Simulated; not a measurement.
# CaCd3F8: the cell at several levels of theory

Cell and atoms of CaCd3F8 in the fluorite host structure are relaxed in turn with PBE, r2SCAN and PBEsol. This is a trial cell built on a prototype, not taken from a measured structure, and it needn't be the compound's ground state.

Code: an electronic-structure code. PAW datasets, plane waves, zero pressure. Spin-unpolarised throughout. Whether this structure exists isn't addressed.

## 1. The cell

This is the cell as the run starts from it, not yet at rest; its lengths are not the crystal's.

The symmetry is Cmmm (No. 65, orthorhombic); conventional cell a = 7.290 Å, b = 10.310 Å, c = 3.645 Å, 11.42 Å³ an atom. Near Ca stand 8 F at 2.23 Å; near F stand 4 Cd at 2.23 Å; near F stand 2 Ca at 2.23 Å and 2 Cd at 2.23 Å; near Cd stand 8 F at 2.23 Å; near F stand 1 Ca at 2.23 Å and 3 Cd at 2.23 Å.

As a file:

```
CELL_PARAMETERS angstrom
3.64514 -5.15500 0.00000
3.64514 5.15500 0.00000
0.00000 0.00000 3.64514
ATOMIC_POSITIONS crystal
Ca 0.00000 0.00000 0.00000
F 0.37500 0.62500 0.50000
F 0.12500 0.87500 0.50000
Cd 0.50000 0.00000 0.50000
F 0.87500 0.62500 0.00000
F 0.62500 0.87500 0.00000
Cd 0.00000 0.50000 0.50000
F 0.37500 0.12500 0.00000
F 0.12500 0.37500 0.00000
Cd 0.50000 0.50000 0.00000
F 0.87500 0.12500 0.50000
F 0.62500 0.37500 0.50000
```

## 2. PBE: cell and atoms

File input.yaml:

```yaml
crystal:
  lattice:
    - [3.64513635, -5.15500126, 0.0]
    - [3.64513635, 5.15500126, 0.0]
    - [0.0, 0.0, 3.64513635]
  atoms:
    - { symbol: Ca, position: [0.0, 0.0, 0.0] }
    - { symbol: F, position: [0.375, 0.625, 0.5] }
    - { symbol: F, position: [0.125, 0.875, 0.5] }
    - { symbol: Cd, position: [0.5, 0.0, 0.5] }
    - { symbol: F, position: [0.875, 0.625, 0.0] }
    - { symbol: F, position: [0.625, 0.875, 0.0] }
    - { symbol: Cd, position: [0.0, 0.5, 0.5] }
    - { symbol: F, position: [0.375, 0.125, 0.0] }
    - { symbol: F, position: [0.125, 0.375, 0.0] }
    - { symbol: Cd, position: [0.5, 0.5, 0.0] }
    - { symbol: F, position: [0.875, 0.125, 0.5] }
    - { symbol: F, position: [0.625, 0.375, 0.5] }
kpoints:
  mp_grid: { grid: [4, 4, 6] }
hamiltonian:
  xc: pbe
scf:
  occupations: { method: fermi_dirac, width: 0.02 }
relax:
  f_tol: 0.005
  cell: {}
```

What it wrote:

```text
Engine: dft, x86_64-unknown-linux-gnu
Pseudopotentials: kind: paw
Pseudopotential: Ca, paw, valence charge 10, recommended cutoff 420 eV (normal), Ca.paw
Pseudopotential: F, paw, valence charge 7, recommended cutoff 420 eV (normal), F.paw
Pseudopotential: Cd, paw, valence charge 20, recommended cutoff 420 eV (normal), Cd.paw
Functional definition: PBE
  parameter kappa = 0.804
  parameter beta = 0.06672455060314922
  exchange = pbe_x(kappa = kappa, mu = beta*pi^2/3)
  correlation = pbe_c(beta = beta)
Crystal: 12 atoms, lattice volume = 136.989 Å³
Basis set: ecut = 420 eV, 2641 PW (Γ), exchange–correlation on 90×90×50 points (8 copies of the dense FFT grid, shifted against one another)
Bands: 76, of which v1, the nominal top of the filled ones, is band 63 counted from 1 (62 counted from 0)
Symmetry: 8 space group operations
Space group: Cmmm (ITA 65), of the structure as read, at distance tolerance 5.2e-5 Å
k-points: 28 of 96
Non-local potential: Ca, projectors of the file, l = 0: 3, l = 1: 2, l = 2: 2
Non-local potential: F, projectors of the file, l = 0: 2, l = 1: 2, l = 2: 1
Non-local potential: Cd, projectors of the file, l = 0: 3, l = 1: 2, l = 2: 2, l = 3: 1
PAW form: soft (Blöchl's): semilocal exchange-correlation on the pseudo side does not see the compensation charge
PAW one-centre angular grid: Ca, 110 points (default); XC on 64 Gauss nodes
PAW one-centre angular grid: F, 110 points (default); XC on 64 Gauss nodes
PAW one-centre angular grid: Cd, 590 points (default); XC on 64 Gauss nodes
Initial density: superposition of atomic densities (neutral atoms: chi_scale 0, normalization atom), corrected by the library's trained network
Initial wavefunctions: pseudopotential atomic-orbital guess
Functional: x = pbe(κ = 0.804, μ = 0.2195149727645171), c = pbe(β = 0.06672455060314922)
SCF iter   1: F=—  HF=-33054.349910 eV  |F-HF|=—  |Δ(HF+E_count)|=         —  Δρ=1.61e-3  dr2=2.01e-3  ethr=1.77e-3  ⟨swp⟩=8.2  Hψ=8828  notcnv=0  defer=13
preconditioner: auto → Resta (q_TF=auto, 2.691 Å⁻¹)  ε∞=4.5  [insulator: Δε(μ)=4.227 eV  Ē_g=16.885 eV  σ=0.020 eV  W_gap=1.00  n_scr=48 (ndim 8)  ℏωp=31.7 eV  f_vac=0.111  D(μ)=0.00/eV (n_scr^D=0)  ε∞_Penn≈4.5]
SCF iter   2: F=—  HF=-33054.350287 eV  |F-HF|=—  |Δ(HF+E_count)|=   3.78e-4  Δρ=5.78e-4  dr2=4.10e-4  ethr=1.59e-6  ⟨swp⟩=2.4  Hψ=4015  notcnv=0  defer=226
SCF iter   3: F=—  HF=-33054.351612 eV  |F-HF|=—  |Δ(HF+E_count)|=   1.32e-3  Δρ=2.79e-4  dr2=9.31e-5  ethr=3.25e-7  ⟨swp⟩=2.0  Hψ=3011  notcnv=0  defer=226
SCF iter   4: F=—  HF=-33054.353094 eV  |F-HF|=—  |Δ(HF+E_count)|=   1.48e-3  Δρ=7.90e-5  dr2=9.29e-6  ethr=7.39e-8  ⟨swp⟩=2.0  Hψ=3268  notcnv=0  defer=226
SCF iter   5: F=—  HF=-33054.353096 eV  |F-HF|=—  |Δ(HF+E_count)|=   1.74e-6  Δρ=3.48e-5  dr2=1.26e-6  ethr=7.37e-9  ⟨swp⟩=2.0  Hψ=3105  notcnv=0  defer=226
SCF iter   6: F=—  HF=-33054.353097 eV  |F-HF|=—  |Δ(HF+E_count)|=   3.95e-7  Δρ=1.28e-5  dr2=2.08e-7  ethr=1.00e-9  ⟨swp⟩=2.0  Hψ=3246  notcnv=0  defer=226
SCF iter   7: F=-33054.353097 eV  HF=-33054.353097 eV  |F-HF|=2.05e-8  |Δ(HF+E_count)|=   2.28e-8  Δρ=3.97e-6  dr2=1.89e-8  ethr=7.94e-11  ⟨swp⟩=4.0  Hψ=6743  notcnv=0
SCF 1 converged in 7 iterations: F = -33054.353097 eV  dr2 = 1.89e-8
relax step   1: F+E_penalty+E_count = -33054.35309657 eV  Δ(F+E_penalty+E_count) = +0.000e0 eV  max|allowed force component| = 1.573e-1 eV/Å  Δτ_max = 0.0000 Å  P = +26.385 GPa  Ω = 136.989 Å³  (7 SCF iters, dr2 threshold 1.00e-7 eV, accepted)
[... from here on, the SCF cycles and remarks between the steps are left out ...]
relax step   2: F+E_penalty+E_count = -33055.98844124 eV  Δ(F+E_penalty+E_count) = -1.635e0 eV  max|allowed force component| = 7.759e-2 eV/Å  Δτ_max = 0.0104 Å  P = +2.223 GPa  Ω = 158.062 Å³  energy of the carried Pulay correction = -8.869e-2 eV  (8 SCF iters, dr2 threshold 1.20e-6 eV, accepted)
relax step   3: F+E_penalty+E_count = -33055.99954122 eV  Δ(F+E_penalty+E_count) = -1.110e-2 eV  max|allowed force component| = 1.372e-2 eV/Å  Δτ_max = 0.0072 Å  P = +0.331 GPa  Ω = 160.363 Å³  energy of the carried Pulay correction = -9.761e-2 eV  (7 SCF iters, dr2 threshold 1.20e-6 eV, accepted)
relax step   4: F+E_penalty+E_count = -33055.99845893 eV  Δ(F+E_penalty+E_count) = +1.082e-3 eV  max|allowed force component| = 2.017e-3 eV/Å  Δτ_max = 0.0015 Å  P = +0.002 GPa  Ω = 160.776 Å³  energy of the carried Pulay correction = -9.920e-2 eV  (6 SCF iters, dr2 threshold 2.88e-7 eV, accepted)
relax step   5: F+E_penalty+E_count = -33056.27263461 eV  Δ(F+E_penalty+E_count) = -2.742e-1 eV  max|allowed force component| = 1.988e-3 eV/Å  Δτ_max = 0.0000 Å  P = +2.754 GPa  Ω = 160.776 Å³  stress off target by 2.78e0 GPa  SCF on the basis re-selected at this cell (its energy is not comparable with the rows above)  (10 SCF iters)
relax step   6: F+E_penalty+E_count = -33056.29378952 eV  Δ(F+E_penalty+E_count) = -2.115e-2 eV  max|allowed force component| = 2.241e-3 eV/Å  Δτ_max = 0.0016 Å  P = +0.619 GPa  Ω = 164.283 Å³  energy of the carried Pulay correction = -1.533e-2 eV  (7 SCF iters, dr2 threshold 1.20e-6 eV, accepted)
relax step   7: F+E_penalty+E_count = -33056.29038356 eV  Δ(F+E_penalty+E_count) = +3.406e-3 eV  max|allowed force component| = 1.992e-3 eV/Å  Δτ_max = 0.0003 Å  P = -0.012 GPa  Ω = 165.403 Å³  energy of the carried Pulay correction = -2.086e-2 eV  (6 SCF iters, dr2 threshold 1.00e-6 eV, accepted)
relax step   8: F+E_penalty+E_count = -33056.31218013 eV  Δ(F+E_penalty+E_count) = -2.180e-2 eV  max|allowed force component| = 2.029e-3 eV/Å  Δτ_max = 0.0000 Å  P = +0.042 GPa  Ω = 165.403 Å³  stress off target by 5.32e-2 GPa  SCF on the basis re-selected at this cell (its energy is not comparable with the rows above)  (8 SCF iters)
relax step   9: F+E_penalty+E_count = -33056.31188704 eV  Δ(F+E_penalty+E_count) = +2.931e-4 eV  max|allowed force component| = 6.299e-4 eV/Å  Δτ_max = 0.0003 Å  P = -0.001 GPa  Ω = 165.483 Å³  energy of the carried Pulay correction = -3.059e-4 eV  (6 SCF iters, dr2 threshold 7.08e-9 eV, accepted)
relax step  10: F+E_penalty+E_count = -33056.31210022 eV  Δ(F+E_penalty+E_count) = -2.132e-4 eV  max|allowed force component| = 6.346e-4 eV/Å  Δτ_max = 0.0000 Å  P = +0.000 GPa  Ω = 165.483 Å³  stress off target by 4.76e-3 GPa  SCF on the basis re-selected at this cell (its energy is not comparable with the rows above)  (8 SCF iters)
basis re-selected at this cell: Δ(F+E_penalty+E_count) = -2.132e-4 eV, ΔP = +0.001 GPa vs the last step (what re-selecting the basis moved, of the pressure what is left beyond the Pulay correction that the steps carried, after the strain that the cell walked since its last selection, with what the two solves' SCF thresholds leave and, on support functions, any second-order correction that the steps lacked; it is no measure of the basis error at this ecutwfc). This SCF's stress stands 4.76e-3 GPa from its target on what of the cell is left free (relax.cell.stress_tol is 5.00e-2 GPa) and its largest allowed force component is 6.35e-4 eV/Å (relax.f_tol is 5.00e-3 eV/Å): within both
SCF converged after 8 iterations
Free energy (F): -33056.312100 eV
Harris-Foulkes:  -33056.312100 eV  (|F-HF|=7.28e-12)
Internal energy: -33056.312100 eV  (E = F + TS)
E sigma→0 (E₀):  -33056.312100 eV
Fermi energy:    6.838079 eV
--- Per-component energies (eV) ---
  E_band       = -1728.963882
  E_kinetic    = 3444.285093
  E_local      = -15354.947872  (includes V_loc(G=0)·N_el)
  E_nonlocal   = 761.780984
  E_hartree    = 6650.095107
  E_xc         = -1303.234138
  E_vxc        = -1650.576433  (∫ρ·V_xc dr)
  E_paw        = -14722.352120  (= ΣΔE_a)
  E_vpaw       = -2229.712313  (= ΣTr[D̂ρ^β])
  E_aug_tail   = 0.016375  (compensation charges beyond the density's cutoff)
  E_ewald      = -12531.955530
  E_smearing   = -0.000000  (= −TS)
  E_closure    = 0.000000  (closes the sum)
  Σ components = -33056.312100   (vs F -33056.312100, Δ=0.00e0)
--- Forces (eV/Å), atoms counted from 1 ---
  atom   1  Ca     0.00000000    -0.00000000     0.00000000
  atom   2  F     -0.00000000    -0.00060930    -0.00000000
  atom   3  F      0.00000000     0.00063462     0.00000000
  atom   4  Cd     0.00000000     0.00000000     0.00000000
  atom   5  F      0.00048323     0.00009066    -0.00000000
  atom   6  F      0.00048323    -0.00009066    -0.00000000
  atom   7  Cd    -0.00000000    -0.00000000     0.00000000
  atom   8  F     -0.00048323     0.00009066     0.00000000
  atom   9  F     -0.00048323    -0.00009066     0.00000000
  atom  10  Cd    -0.00000000     0.00000000     0.00000000
  atom  11  F     -0.00000000    -0.00063462    -0.00000000
  atom  12  F      0.00000000     0.00060930     0.00000000
  max |Σ_I F_I| component: 7.59e-19 eV/Å
--- Stress (GPa, compression-positive) ---
        0.004758       0.000000       0.000000
        0.000000      -0.001097       0.000000
        0.000000       0.000000      -0.002916
  P = ⅓ Tr σ = 0.0002 GPa (0.002 kbar)
--- Band table (eV; the first three rows and the last of 28) ---
  k-point 0: bands = ["-93.4386", "-93.4385", "-93.4190", "-54.5445", "-54.5443", "-54.5401", "-54.5396", "-54.5395", "-54.5393", "-54.5242", "-54.5215", "-54.5197", "-31.2945", "-15.3470", "-15.1664", "-15.0225", "-14.9171", "-14.9038", "-14.8878", "-14.7472", "-14.4395", "-12.3033", "-12.1171", "-12.0085", "-0.2986", "-0.2722", "-0.2603", "-0.0548", "0.0044", "0.0284", "0.1867", "0.3174", "0.5638", "0.5936", "0.6063", "0.6300", "0.6656", "0.6759", "0.8176", "2.0026", "2.5269", "2.5421", "2.5583", "3.0787", "3.1201", "3.1865", "3.4557", "3.5093", "3.5705", "3.6216", "3.7008", "3.7909", "3.9042", "4.3316", "4.3404", "4.3491", "4.5555", "4.5710", "4.5939", "4.6280", "4.7026", "4.9564", "4.9734", "8.5700", "11.8158", "12.2594", "13.7224", "14.1208", "14.2374", "14.3500", "15.0056", "15.1381", "15.4160", "15.6818", "17.0076", "17.7491"]
[... 3 lines left out ...]
--- Relaxed structure (7 steps of the walk, 7 accepted, 3 SCFs on fresh bases) ---
  F+E_penalty+E_count = -33056.31210022 eV   max|allowed force component| = 6.346e-4 eV/Å   (the final SCF, on the basis selected at the relaxed cell)
  cell:  # Å, volume = 165.4826 Å³
    - [3.884549301147865, -5.490015710097241, 0.0]
    - [3.884549301147865, 5.490015710097241, 0.0]
    - [0.0, 0.0, 3.8797900984771037]
  atoms:
    - { symbol: Ca, position: [6.54254882238518e-20, -3.5681685293530844e-20, 0.0] }
    - { symbol: F, position: [0.37508556170299595, 0.624914438297004, 0.5] }
    - { symbol: F, position: [0.12499207712309085, 0.875007922876909, 0.5] }
    - { symbol: Cd, position: [0.5, -2.7755575615628914e-17, 0.5] }
    - { symbol: F, position: [0.8746991067775016, 0.6249436540942741, 0.0] }
    - { symbol: F, position: [0.6249436540942741, 0.8746991067775016, 0.0] }
    - { symbol: Cd, position: [-2.7755575615628914e-17, 0.5, 0.5] }
    - { symbol: F, position: [0.37505634590572584, 0.12530089322249832, 0.0] }
    - { symbol: F, position: [0.12530089322249832, 0.37505634590572584, 0.0] }
    - { symbol: Cd, position: [0.49999999999999994, 0.49999999999999994, 0.0] }
    - { symbol: F, position: [0.875007922876909, 0.12499207712309085, 0.5] }
    - { symbol: F, position: [0.624914438297004, 0.37508556170299595, 0.5] }
```

It took 26 s on 1 × NVIDIA H100 80GB HBM3 with 2 threads of AMD EPYC 7R13 (Zen 3), shared host; peak host memory 1 GiB.

Step by step:

```
step  energy change (meV/atom)  largest force (eV/Å)  pressure (GPa)  volume (Å³/atom)
   1                       0.0                0.1573           26.38            11.416
   2                    -136.3                0.0776            2.22            13.172
   3                    -137.2                0.0137            0.33            13.364
   4                    -137.1                0.0020            0.00            13.398
   5                    -160.0                0.0020            2.75            13.398
   6                    -161.7                0.0022            0.62            13.690
   7                    -161.4                0.0020           -0.01            13.784
   8                    -163.3                0.0020            0.04            13.784
   9                    -163.2                0.0006            0.00            13.790
  10                    -163.3                0.0006            0.00            13.790
```

Steps 5, 8 solve the same cell on a plane-wave basis chosen anew, so the energy can jump there without a move.

The table lists every geometry solved, with passes on a fresh basis, whose energies don't compare exactly with the rows above.

|  | before | after | change |
| --- | --- | --- | --- |
| a (Å) | 7.290 | 7.769 | +6.57 % |
| b (Å) | 10.310 | 10.980 | +6.50 % |
| c (Å) | 3.645 | 3.880 | +6.44 % |
| volume (Å³/atom) | 11.416 | 13.790 | +20.80 % |
| shortest distance (Å) | 2.232 | 2.376 | +6.43 % |
| space group | Cmmm | Cmmm | same |

(Part 1 of 3 ends here.)
